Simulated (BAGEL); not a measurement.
# Ge2H6 (Ge(GeH3)H3) at HF/6-31G(d) (density fitting with qzvpp-jkfit, spherical functions)

What is the energy change on altering one bond length of Ge2H6 (Ge(GeH3)H3) at HF/6-31G* (density fitting with qzvpp-jkfit, spherical functions)? 

The results are computed with BAGEL 1.2.2.

## (1) The structure to begin with

Ge2H6 has 8 atoms, charge 0, and is taken as a singlet. SMILES: `[H][Ge]([H])([H])[GeH3]`. The shape comes from GFN2-xTB, which is rough for such elements, and wasn't checked as a minimum.

Bond lengths: Ge1–Ge2 2.363 Å, Ge2–H3 1.498 Å, Ge2–H4 1.497 Å, Ge2–H5 1.498 Å, Ge1–H6 1.498 Å, Ge1–H7 1.497 Å, Ge1–H8 1.498 Å. Some angles: Ge1–Ge2–H3 113.2°, Ge1–Ge2–H4 112.9°, Ge1–Ge2–H5 113.2°, Ge2–Ge1–H6 113.1°, Ge2–Ge1–H7 113.1°, Ge2–Ge1–H8 113.1°, H3–Ge2–H4 105.7°, H3–Ge2–H5 105.5°, H4–Ge2–H5 105.6°, H6–Ge1–H7 105.6°.

## (2) A single-point energy at HF/6-31G(d) (density fitting with qzvpp-jkfit, spherical functions)

input.json reads:

```json
{ "bagel" : [

{
  "title" : "molecule",
  "basis" : "6-31gs.json",
  "df_basis" : "qzvpp-jkfit",
  "angstrom" : true,
  "geometry" : [
    { "atom" : "Ge", "xyz" : [      -0.003060,       0.007410,      -1.181420 ] },
    { "atom" : "Ge", "xyz" : [       0.002720,      -0.006290,       1.181150 ] },
    { "atom" : "H", "xyz" : [       0.802050,       1.112210,       1.775620 ] },
    { "atom" : "H", "xyz" : [       0.577430,      -1.264360,       1.754610 ] },
    { "atom" : "H", "xyz" : [      -1.366140,       0.120300,       1.775810 ] },
    { "atom" : "H", "xyz" : [       1.373270,      -0.009620,      -1.772570 ] },
    { "atom" : "H", "xyz" : [      -0.675890,       1.213330,      -1.760140 ] },
    { "atom" : "H", "xyz" : [      -0.710380,      -1.172980,      -1.773050 ] }
  ]
},

{ "title" : "hf", "charge" : 0 },

{ "title" : "print", "file" : "orbitals.molden", "orbitals" : true }

]}
```

The basis set 6-31G* is read from a file made from the Basis Set Exchange's data (not shown).

Started as:

```sh
$ BAGEL_NUM_THREADS=1 BAGEL input.json > input.out
```

The log of the run:

```text
* using 1 threads per process

  ===============================================================
  ===============================================================

  *** Geometry ***

  { "atom" : "Ge", "xyz" : [     -0.005783,      0.014003,     -2.232560 ] },
  { "atom" : "Ge", "xyz" : [      0.005140,     -0.011886,      2.232050 ] },
  { "atom" : "H", "xyz" : [      1.515655,      2.101772,      3.355436 ] },
  { "atom" : "H", "xyz" : [      1.091185,     -2.389294,      3.315732 ] },
  { "atom" : "H", "xyz" : [     -2.581630,      0.227334,      3.355795 ] },
  { "atom" : "H", "xyz" : [      2.595104,     -0.018179,     -3.349672 ] },
  { "atom" : "H", "xyz" : [     -1.277247,      2.292861,     -3.326183 ] },
  { "atom" : "H", "xyz" : [     -1.342424,     -2.216611,     -3.350579 ] },

  Number of auxiliary basis functions:      640

  Since a DF basis is specified, we compute 2- and 3-index integrals:
    o Being stored without compression. Storage requirement is 0.030 GB

  Number of basis functions:       76
  Number of electrons      :       70

    * METHOD: MOLECULE                             0.44

  *** RHF ***

  === Nuclear Repulsion ===
   330.9218125690

      * DIIS with orbital gradients will be used.

  === RHF iteration (6-31gs.json) ===
      0      -4153.58486935          0.00620664           0.15
      1      -4153.61528937          0.00192633           0.15
      2      -4153.61783077          0.00089892           0.15
      3      -4153.61805413          0.00008489           0.15
      4      -4153.61806197          0.00001734           0.15
      5      -4153.61806231          0.00000275           0.15
      6      -4153.61806232          0.00000057           0.14
      7      -4153.61806233          0.00000007           0.15
      8      -4153.61806233          0.00000001           0.15
    * SCF iteration converged.

    * Permanent dipole moment:
           (    0.000210,    -0.000822,     0.000644) a.u.

    * METHOD: HF                                   1.61

    * METHOD: PRINT                                0.01

  ===============================================================
```

Wall time 2.2 s (1 thread of Arm Neoverse V2, shared host); peak memory 0.15 GiB.

## (3) The distorted shape at the same level

calc.json reads:

```json
{ "bagel": [

{
  "title": "molecule",
  "basis": "6-31gs.json",
  "df_basis": "qzvpp-jkfit",
  "angstrom": true,
  "geometry": [
    { "atom": "Ge", "xyz": [       1.639596,      -0.144500,      -1.895023 ] },
    { "atom": "Ge", "xyz": [       1.645376,      -0.158200,       0.467547 ] },
    { "atom": "H", "xyz": [       2.444706,       0.960300,       1.062017 ] },
    { "atom": "H", "xyz": [       2.220086,      -1.416270,       1.041007 ] },
    { "atom": "H", "xyz": [      -1.366140,       0.120300,       1.775810 ] },
    { "atom": "H", "xyz": [       3.015926,      -0.161530,      -2.486173 ] },
    { "atom": "H", "xyz": [       0.966766,       1.061420,      -2.473743 ] },
    { "atom": "H", "xyz": [       0.932276,      -1.324890,      -2.486653 ] }
  ]
},

{
  "title": "hf"
},

{
  "title": "print",
  "file": "orbitals.molden",
  "orbitals": true
}

]}
```

The basis set 6-31G* is read from a file made from the Basis Set Exchange's data (not shown).

Started as:

```sh
$ BAGEL_NUM_THREADS=1 BAGEL calc.json > calc.out
```

The log of the run:

```text
* using 1 threads per process

  ===============================================================
  ===============================================================

  *** Geometry ***

  { "atom" : "Ge", "xyz" : [      3.098387,     -0.273065,     -3.581074 ] },
  { "atom" : "Ge", "xyz" : [      3.109310,     -0.298955,      0.883536 ] },
  { "atom" : "H", "xyz" : [      4.619825,      1.814704,      2.006921 ] },
  { "atom" : "H", "xyz" : [      4.195355,     -2.676362,      1.967218 ] },
  { "atom" : "H", "xyz" : [     -2.581630,      0.227334,      3.355795 ] },
  { "atom" : "H", "xyz" : [      5.699274,     -0.305247,     -4.698186 ] },
  { "atom" : "H", "xyz" : [      1.826923,      2.005793,     -4.674697 ] },
  { "atom" : "H", "xyz" : [      1.761746,     -2.503679,     -4.699093 ] },

  Number of auxiliary basis functions:      640

  Since a DF basis is specified, we compute 2- and 3-index integrals:
    o Being stored without compression. Storage requirement is 0.030 GB

  Number of basis functions:       76
  Number of electrons      :       70

    * METHOD: MOLECULE                             0.44

  *** RHF ***

  === Nuclear Repulsion ===
   322.8462138916

      * DIIS with orbital gradients will be used.

  === RHF iteration (6-31gs.json) ===
      0      -4153.38714707          0.00703774           0.15
      1      -4153.42846869          0.00344349           0.14
      2      -4153.43660708          0.00137278           0.14
      3      -4153.43782883          0.00029027           0.14
      4      -4153.43789273          0.00006290           0.14
      5      -4153.43789888          0.00001295           0.14
      6      -4153.43789914          0.00000579           0.14
      7      -4153.43789916          0.00000175           0.14
      8      -4153.43789917          0.00000048           0.14
      9      -4153.43789917          0.00000013           0.13
     10      -4153.43789917          0.00000005           0.13
     11      -4153.43789917          0.00000002           0.13
     12      -4153.43789917          0.00000001           0.14
    * SCF iteration converged.

    * Permanent dipole moment:
           (   -1.279246,     0.114226,     0.761170) a.u.

    * METHOD: HF                                   2.11

    * METHOD: PRINT                                0.01

  ===============================================================
```

Wall time 2.7 s (1 thread of Arm Neoverse V2, shared host); peak memory 0.15 GiB.

## (4) What came out

Level: HF/6-31G* (density fitting with qzvpp-jkfit, spherical functions).

```
                                                          quantity           value
                                         first shape: total energy  -4153.61806 Eh
                                        first shape: dipole moment          0.00 D
                                          first shape: HOMO energy       -11.08 eV
                                          first shape: LUMO energy         3.40 eV
                                        first shape: HOMO–LUMO gap        14.48 eV
                                     distorted shape: total energy  -4153.43790 Eh
                                    distorted shape: dipole moment          3.79 D
                                      distorted shape: HOMO energy        -7.69 eV
                                      distorted shape: LUMO energy        -0.82 eV
                                    distorted shape: HOMO–LUMO gap         6.87 eV
energy change with the Ge2–H5 bond stretched from 1.498 to 3.295 Å        4.902 eV
```

**Reading.** One bond (distorted shape) is far stretched, which a spin-restricted single reference describes badly; a broken-symmetry solution may lie lower. With the Ge2–H5 bond stretched from 1.498 to 3.295 Å the energy rises by 4.90 eV (113 kcal/mol). The first shape isn't relaxed at this level, so the change isn't measured from a minimum. A restricted reference can't describe the breaking bond well at this length.
